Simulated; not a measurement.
# Na2LiSnS4 (element-swapped structure): how the settings move a single-point run

Question: which choices in the input matter for Na2LiSnS4 (element-swapped structure)?

Method: reference: DFT r2SCAN, plane waves, PAW, scalar-relativistic, no spin polarisation.

### Step 1. The structure to begin with

It takes space group C2 (No. 5, monoclinic). The conventional cell has a = 9.042 Å, b = 9.177 Å, c = 6.413 Å, α = 90.00°, β = 134.74°, γ = 90.00°. Around Li (site symmetry 2) lie 4 S at 2.44 to 2.45 Å. Sn (site symmetry 2) is surrounded by 4 S at 2.31 to 2.32 Å. Na (site symmetry 2) has 4 S at 2.66 to 3.00 Å as nearest neighbours. Around Na (site symmetry 2) lie 4 S at 2.52 to 2.80 Å. Around S (site symmetry 1) lie 1 Sn at 2.31 Å and 1 Li at 2.45 Å and 2 Na at 2.66 to 2.80 Å. S (site symmetry 1) has 1 Sn at 2.32 Å and 1 Li at 2.44 Å and 2 Na at 2.52 to 3.00 Å as nearest neighbours.

Structure file:

```cif
data_structure
_symmetry_space_group_name_H-M 'C2'
_symmetry_Int_Tables_number 5
_cell_length_a 9.0419
_cell_length_b 9.1773
_cell_length_c 6.4127
_cell_angle_alpha 90.000
_cell_angle_beta 134.742
_cell_angle_gamma 90.000
_cell_volume 377.97
loop_
_atom_site_label
_atom_site_type_symbol
_atom_site_symmetry_multiplicity
_atom_site_Wyckoff_symbol
_atom_site_fract_x
_atom_site_fract_y
_atom_site_fract_z
_atom_site_occupancy
Li1 Li 2 b 0.50000 0.99460 0.50000 1
Sn1 Sn 2 a 0.00000 0.74495 0.00000 1
Na1 Na 2 a 0.50000 0.70340 0.00000 1
Na2 Na 2 b 0.00000 0.96270 0.50000 1
S1 S 4 c 0.20700 0.61730 0.97410 1
S2 S 4 c 0.76870 0.87340 0.56180 1
```

### Step 2. Baseline

File input.yaml:

```yaml
crystal:
  lattice:
    - [4.520971, 4.588673, 0.0]
    - [4.520971, -4.588673, 0.0]
    - [4.527887, 0.0, -4.554842]
  atoms:
    - { symbol: Li, position: [0.0054, 0.9946, 0.5] }
    - { symbol: Sn, position: [0.25505, 0.74495, 0.0] }
    - { symbol: Na, position: [0.7966, 0.2034, 0.0] }
    - { symbol: Na, position: [0.5373, 0.4627, 0.5] }
    - { symbol: S, position: [0.6156, 0.8502, 0.9741] }
    - { symbol: S, position: [0.1498, 0.3844, 0.0259] }
    - { symbol: S, position: [0.3335, 0.0803, 0.5618] }
    - { symbol: S, position: [0.9197, 0.6665, 0.4382] }
  symmetry: { tolerance: 0.0003 }
kpoints:
  mp_grid: { grid: [4, 4, 4], shift: [0, 0, 0] }
magnetization:
  spin_polarized: false
scf:
  occupations: { method: methfessel_paxton, width: 0.1867 }
hamiltonian:
  pseudopotentials: { kind: paw }
  xc: r2scan
basis:
  ecutwfc: 500
output:
  forces: true
  stress: true
  eigenvalues: true
  write_density: true
  write_potential: true
  elf: true
  volumetric_format: npy
```

Launch:

```console
dft run input.yaml --threads 1 --pin off --max-ram 2560MiB --backend cpu --events-out ev --progress --plain --runs-dir out
```

What it wrote, cut to the lines that bear on the results:

```text
Warning: RAYON_NUM_THREADS=1 ignored (pool sized by the plan → 1); use --threads N
[...]
Pseudopotentials: kind: paw
Pseudopotential: Li, paw, valence charge 3, recommended cutoff 500 eV (meta_gga), Li.paw
Pseudopotential: Sn, paw, valence charge 14, recommended cutoff 500 eV (meta_gga), Sn.paw
Pseudopotential: Na, paw, valence charge 9, recommended cutoff 500 eV (meta_gga), Na.paw
Pseudopotential: S, paw, valence charge 6, recommended cutoff 500 eV (meta_gga), S.paw
Functional definition: r2SCAN
[...]
Crystal: 8 atoms, lattice volume = 188.983 Å³
Basis set: ecut = 500 eV, 4807 PW (Γ), exchange–correlation on 192×192×192 points (64 copies of the dense FFT grid, shifted against one another)
Bands: 38, of which v1, the nominal top of the filled ones, is band 30 counted from 1 (29 counted from 0)
Symmetry: 2 space group operations
Space group: C2 (ITA 5), of the structure as read, at distance tolerance 1.7e-3 Å
k-points: 24 of 64 (time reversal used)
[...]
SCF iter   1: F=—  HF=-12850.740278 eV  |F-HF|=—  |Δ(HF+E_count)|=         —  Δρ=6.16e-3  dr2=4.61e-2  dr2_τ=3.24e-2  ethr=1.77e-3  ⟨swp⟩=7.8  Hψ=4205  notcnv=0
[...]
SCF iter   9: F=-12850.787639 eV  HF=-12850.787639 eV  |F-HF|=1.09e-8  |Δ(HF+E_count)|=   7.81e-8  S|Δr|=    0.00e0  Δρ=4.71e-6  dr2=4.90e-8  dr2_τ=2.41e-9  ethr=1.69e-10  ⟨swp⟩=16.2  Hψ=7266  notcnv=0
[...]
SCF converged after 9 iterations
Stability not checked: this state was not tested for a lower state beside it, because cold or Methfessel-Paxton smearing, or corrected tetrahedra, fill the levels in a way that the test cannot read (fill_not_monotonic; see scf.lower_state_search)
Free energy (F): -12850.787639 eV
[...]
E sigma→0 (E₀):  -12850.783180 eV
Entropy (-TS):   -0.017837 eV (-2.230 meV/atom)
Fermi energy:    2.487010 eV
[...]
--- Forces (eV/Å), atoms counted from 1 ---
  atom   1  Li     0.00000000     0.05667060     0.00000000
  atom   2  Sn     0.00000000    -0.03783255    -0.00000000
  atom   3  Na     0.00000000    -0.25916677    -0.00000000
  atom   4  Na     0.00000000    -0.39911605    -0.00000000
  atom   5  S      0.75238555     0.83138215     0.14440806
  atom   6  S     -0.75238555     0.83138215    -0.14440806
  atom   7  S     -0.67184884    -0.51165603     0.86135999
  atom   8  S      0.67184884    -0.51165603    -0.86135999
[...]
--- Stress (GPa, compression-positive) ---
        7.191806       0.000000       0.385084
        0.000000       2.460827       0.000000
        0.385071       0.000000       2.520421
  P = ⅓ Tr σ = 4.0577 GPa (40.577 kbar)
--- Band table (eV; the first three rows and the last of 24) ---
[...]
```

Run time: 42 s. Hardware: 1 thread of Arm Neoverse V2, shared host; peak memory 0.89 GiB.

### Step 3. Changed: ecutwfc 800 eV

Edit input.yaml of step 2 so:

```diff
@@ -25,3 +25,3 @@
 basis:
-  ecutwfc: 500
+  ecutwfc: "800 eV"
 output:
@@ -30,5 +30 @@
   eigenvalues: true
-  write_density: true
-  write_potential: true
-  elf: true
-  volumetric_format: npy
```

Launch:

```console
dft run input.yaml --threads 1 --pin off --max-ram 2560MiB --backend cpu --events-out ev --progress --plain --runs-dir out
```

What it wrote, cut to the lines that bear on the results:

```text
Warning: RAYON_NUM_THREADS=1 ignored (pool sized by the plan → 1); use --threads N
[...]
[... 6 set-up lines as earlier in the session ...]
[...]
Crystal: 8 atoms, lattice volume = 188.983 Å³
Basis set: ecut = 800 eV, 9709 PW (Γ), exchange–correlation on 240×240×240 points (64 copies of the dense FFT grid, shifted against one another)
Bands: 38, of which v1, the nominal top of the filled ones, is band 30 counted from 1 (29 counted from 0)
[... 1 set-up line as earlier in the session ...]
[...]
Free energy (F): -12850.793845 eV
[...]
E sigma→0 (E₀):  -12850.789385 eV
Entropy (-TS):   -0.017840 eV (-2.230 meV/atom)
Fermi energy:    2.487138 eV
[...]
--- Forces (eV/Å), atoms counted from 1 ---
  atom   1  Li     0.00000000     0.05666901     0.00000000
  atom   2  Sn     0.00000000    -0.03778188    -0.00000000
  atom   3  Na     0.00000000    -0.25922834    -0.00000000
  atom   4  Na     0.00000000    -0.39920737    -0.00000000
  atom   5  S      0.75250007     0.83146722     0.14445336
  atom   6  S     -0.75250007     0.83146722    -0.14445336
  atom   7  S     -0.67197786    -0.51168759     0.86150834
  atom   8  S      0.67197786    -0.51168759    -0.86150834
[...]
--- Stress (GPa, compression-positive) ---
        7.190419       0.000000       0.385155
        0.000000       2.459787       0.000000
        0.385142       0.000000       2.518918
  P = ⅓ Tr σ = 4.0564 GPa (40.564 kbar)
--- Band table (eV; the first three rows and the last of 24) ---
[...]
```

It took 71 s on 1 thread of Arm Neoverse V2, shared host; peak memory 1.5 GiB.

Changing the cutoff moves the energy by -0.8 meV/atom. More plane waves (800 against 500 eV) lower the energy, so the reference carries about that much basis error.

### Step 4. Changing settings: mp_grid.grid [5, 5, 5], xc pbesol

Edit input.yaml of step 2 so:

```diff
@@ -16,3 +16,3 @@
 kpoints:
-  mp_grid: { grid: [4, 4, 4], shift: [0, 0, 0] }
+  mp_grid: { grid: [5, 5, 5], shift: [0, 0, 0] }
 magnetization:
@@ -23,3 +23,3 @@
   pseudopotentials: { kind: paw }
-  xc: r2scan
+  xc: pbesol
 basis:
@@ -30,5 +30 @@
   eigenvalues: true
-  write_density: true
-  write_potential: true
-  elf: true
-  volumetric_format: npy
```

Launch:

```console
dft run input.yaml --threads 1 --pin off --max-ram 2560MiB --backend cpu --events-out ev --progress --plain --runs-dir out
```

What it wrote, cut to the lines that bear on the results:

```text
Warning: RAYON_NUM_THREADS=1 ignored (pool sized by the plan → 1); use --threads N
[...]
[... 1 set-up line as earlier in the session ...]
Pseudopotential: Li, paw, valence charge 3, recommended cutoff 420 eV (normal), Li.paw
Pseudopotential: Sn, paw, valence charge 14, recommended cutoff 420 eV (normal), Sn.paw
Pseudopotential: Na, paw, valence charge 9, recommended cutoff 420 eV (normal), Na.paw
Pseudopotential: S, paw, valence charge 6, recommended cutoff 420 eV (normal), S.paw
Functional definition: PBEsol
[...]
Crystal: 8 atoms, lattice volume = 188.983 Å³
Basis set: ecut = 500 eV, 4807 PW (Γ), exchange–correlation on 96×96×96 points (8 copies of the dense FFT grid, shifted against one another)
Bands: 38, of which v1, the nominal top of the filled ones, is band 30 counted from 1 (29 counted from 0)
[... 2 set-up lines as earlier in the session ...]
[...]
Free energy (F): -12649.437672 eV
[...]
E sigma→0 (E₀):  -12649.432254 eV
Entropy (-TS):   -0.021672 eV (-2.709 meV/atom)
Fermi energy:    2.712606 eV
[...]
--- Forces (eV/Å), atoms counted from 1 ---
  atom   1  Li     0.00000000     0.05066382     0.00000000
  atom   2  Sn     0.00000000    -0.05295769    -0.00000000
  atom   3  Na     0.00000000    -0.24114293    -0.00000000
  atom   4  Na     0.00000000    -0.36728699    -0.00000000
  atom   5  S      0.76131464     0.84252116     0.17173694
  atom   6  S     -0.76131464     0.84252116    -0.17173694
  atom   7  S     -0.65372519    -0.53715355     0.85025416
  atom   8  S      0.65372519    -0.53715355    -0.85025416
[...]
--- Stress (GPa, compression-positive) ---
        6.422754       0.000000       0.355718
        0.000000       2.019754       0.000000
        0.355716       0.000000       2.146676
  P = ⅓ Tr σ = 3.5297 GPa (35.297 kbar)
--- Band table (eV; the first three rows and the last of 39) ---
[...]
```

It took 30 s on 1 thread of Arm Neoverse V2, shared host; peak memory 0.59 GiB.

After a change of functional the difference of the totals has no physical meaning; the pressure goes from 4.1 to 3.5 GPa. The k-point mesh changed too.

### Step 5. Variant: xc_grid 3

Edit input.yaml of step 2 so:

```diff
@@ -26,2 +26,3 @@
   ecutwfc: 500
+  xc_grid: 3
 output:
@@ -30,5 +31 @@
   eigenvalues: true
-  write_density: true
-  write_potential: true
-  elf: true
-  volumetric_format: npy
```

Launch:

```console
dft run input.yaml --threads 1 --pin off --max-ram 2560MiB --backend cpu --events-out ev --progress --plain --runs-dir out
```

What it wrote, cut to the lines that bear on the results:

```text
Warning: RAYON_NUM_THREADS=1 ignored (pool sized by the plan → 1); use --threads N
[...]
[... 6 set-up lines as earlier in the session ...]
[...]
Crystal: 8 atoms, lattice volume = 188.983 Å³
Basis set: ecut = 500 eV, 4807 PW (Γ), exchange–correlation on 144×144×144 points (27 copies of the dense FFT grid, shifted against one another)
Bands: 38, of which v1, the nominal top of the filled ones, is band 30 counted from 1 (29 counted from 0)
[... 1 set-up line as earlier in the session ...]
[...]
Free energy (F): -12850.787533 eV
[...]
E sigma→0 (E₀):  -12850.783073 eV
Entropy (-TS):   -0.017837 eV (-2.230 meV/atom)
Fermi energy:    2.487010 eV
[...]
--- Forces (eV/Å), atoms counted from 1 ---
  atom   1  Li     0.00000000     0.05667527     0.00000000
  atom   2  Sn     0.00000000    -0.03783011    -0.00000000
  atom   3  Na     0.00000000    -0.25917993    -0.00000000
  atom   4  Na     0.00000000    -0.39910858    -0.00000000
  atom   5  S      0.75235495     0.83137322     0.14440533
  atom   6  S     -0.75235495     0.83137322    -0.14440533
  atom   7  S     -0.67182698    -0.51163541     0.86132980
  atom   8  S      0.67182698    -0.51163541    -0.86132980
[...]
--- Stress (GPa, compression-positive) ---
        7.191733       0.000000       0.385071
        0.000000       2.460781       0.000000
        0.385058       0.000000       2.520330
  P = ⅓ Tr σ = 4.0576 GPa (40.576 kbar)
--- Band table (eV; the first three rows and the last of 24) ---
[...]
```

Run time: 29 s. Hardware: 1 thread of Arm Neoverse V2, shared host; peak memory 0.64 GiB.

Changing the numerical grids hardly moves the energy: 0.0 meV/atom.

### Step 6. Changed: mp_grid.shift [0.5, 0.5, 0.5], xc_grid 2

Edit input.yaml of step 2 so:

```diff
@@ -16,3 +16,3 @@
 kpoints:
-  mp_grid: { grid: [4, 4, 4], shift: [0, 0, 0] }
+  mp_grid: { grid: [4, 4, 4], shift: [0.5, 0.5, 0.5] }
 magnetization:
@@ -26,2 +26,3 @@
   ecutwfc: 500
+  xc_grid: 2
 output:
@@ -30,5 +31 @@
   eigenvalues: true
-  write_density: true
-  write_potential: true
-  elf: true
-  volumetric_format: npy
```

Launch:

```console
dft run input.yaml --threads 1 --pin off --max-ram 2560MiB --backend cpu --events-out ev --progress --plain --runs-dir out
```

What it wrote, cut to the lines that bear on the results:

```text
Warning: RAYON_NUM_THREADS=1 ignored (pool sized by the plan → 1); use --threads N
[...]
[... 6 set-up lines as earlier in the session ...]
[...]
Crystal: 8 atoms, lattice volume = 188.983 Å³
Basis set: ecut = 500 eV, 4807 PW (Γ), exchange–correlation on 96×96×96 points (8 copies of the dense FFT grid, shifted against one another)
Bands: 38, of which v1, the nominal top of the filled ones, is band 30 counted from 1 (29 counted from 0)
[... 1 set-up line as earlier in the session ...]
[...]
Fermi energy:    2.487273 eV
Step filling:    the computed levels leave a gap of 0.0006 eV = 0.0 smearing widths at the electron count; against every level under it full and every level over it empty, smearing changes F+E_penalty+E_count by -12.218 meV and its σ→0 estimate by -6.848 meV
[...]
--- Forces (eV/Å), atoms counted from 1 ---
  atom   1  Li     0.00000000     0.06301569     0.00000000
  atom   2  Sn     0.00000000    -0.03159317    -0.00000000
  atom   3  Na     0.00000000    -0.25756469    -0.00000000
  atom   4  Na     0.00000000    -0.39835878    -0.00000000
  atom   5  S      0.74671556     0.83025525     0.14148582
  atom   6  S     -0.74671556     0.83025525    -0.14148582
  atom   7  S     -0.67242256    -0.51794559     0.87047455
  atom   8  S      0.67242256    -0.51794559    -0.87047455
[...]
--- Stress (GPa, compression-positive) ---
        7.192997       0.000000       0.388739
        0.000000       2.490614       0.000000
        0.388727       0.000000       2.551614
  P = ⅓ Tr σ = 4.0784 GPa (40.784 kbar)
--- Band table (eV; the first three rows and the last of 20) ---
[...]
```

Wall time 24 s (1 thread of Arm Neoverse V2, shared host); peak memory 0.54 GiB.

Changing the k-point mesh and numerical grids moves the energy by +0.5 meV/atom.

### Step 7. Comparison

| run | ending | energy change | pressure (GPa) | gap (eV) | force (eV/Å) | cycles | time |
| --- | --- | --- | --- | --- | --- | --- | --- |
| reference | converged | 0 | 4.1 | 0.00 | 1.21 | 9 | 42 s |
| 1: ecutwfc 800 eV | converged | -0.8 meV/atom | 4.1 | 0.00 | 1.21 | 9 | 71 s |
| 2: mp_grid.grid [5, 5, 5], xc pbesol | converged | not comparable | 3.5 | 0.00 | 1.20 | 10 | 30 s |
| 3: xc_grid 3 | converged | 0.0 meV/atom | 4.1 | 0.00 | 1.21 | 9 | 29 s |
| 4: mp_grid.shift [0.5, 0.5, 0.5], xc_grid 2 | converged | +0.5 meV/atom | 4.1 | 0.00 | 1.22 | 9 | 24 s |

Times don't compare one to one where runs were asked for different outputs or read a saved state (see the inputs); cycles may leave out searches for a lower state.

Residual by cycle in the longest SCF loop of each run; runs are numbered as in the table. The quantity is the density residual dr2, in eV.

| cycle | reference | run 1 | run 2 | run 3 | run 4 |
| --- | --- | --- | --- | --- | --- |
| 1 | 0.0461 | 0.046 | 0.0516 | 0.0461 | 0.0466 |
| 2 | 0.00937 | 0.00935 | 0.00678 | 0.00937 | 0.0102 |
| 3 | 9.0e-4 | 9.1e-4 | 0.00196 | 9.0e-4 | 0.00155 |
| 4 | 3.5e-4 | 3.5e-4 | 4.1e-4 | 3.5e-4 | 6.9e-4 |
| 5 | 1.4e-4 | 1.4e-4 | 1.3e-4 | 1.4e-4 | 2.5e-4 |
| 6 | 1.9e-5 | 2.0e-5 | 3.8e-5 | 1.9e-5 | 3.1e-5 |
| 7 | 4.9e-6 | 4.9e-6 | 1.5e-5 | 4.9e-6 | 6.3e-6 |
| 8 | 3.5e-7 | 3.7e-7 | 1.9e-6 | 3.5e-7 | 4.2e-7 |
| 9 | 4.9e-8 | 5.4e-8 | 1.8e-7 | 4.9e-8 | 6.0e-8 |
| 10 | - | - | 2.8e-8 | - | - |

**Reading.** Of the converged runs whose energies compare with the reference's, «ecutwfc 800 eV» moves the energy most (-0.8 meV/atom) and «xc_grid 3» least (0.0 meV/atom). The pressure spans 3.5 to 4.1 GPa over the reference and the converged variants. Of the variants the dearest is «ecutwfc 800 eV» (71 s), the cheapest «mp_grid.shift [0.5, 0.5, 0.5], xc_grid 2» (24 s), on a shared host.

The reference is no final answer either: it is run without spin, though an odd electron count or open d shells could carry moments; its mesh is coarse for a cell with so small a gap or none; the structure is made up and not relaxed.
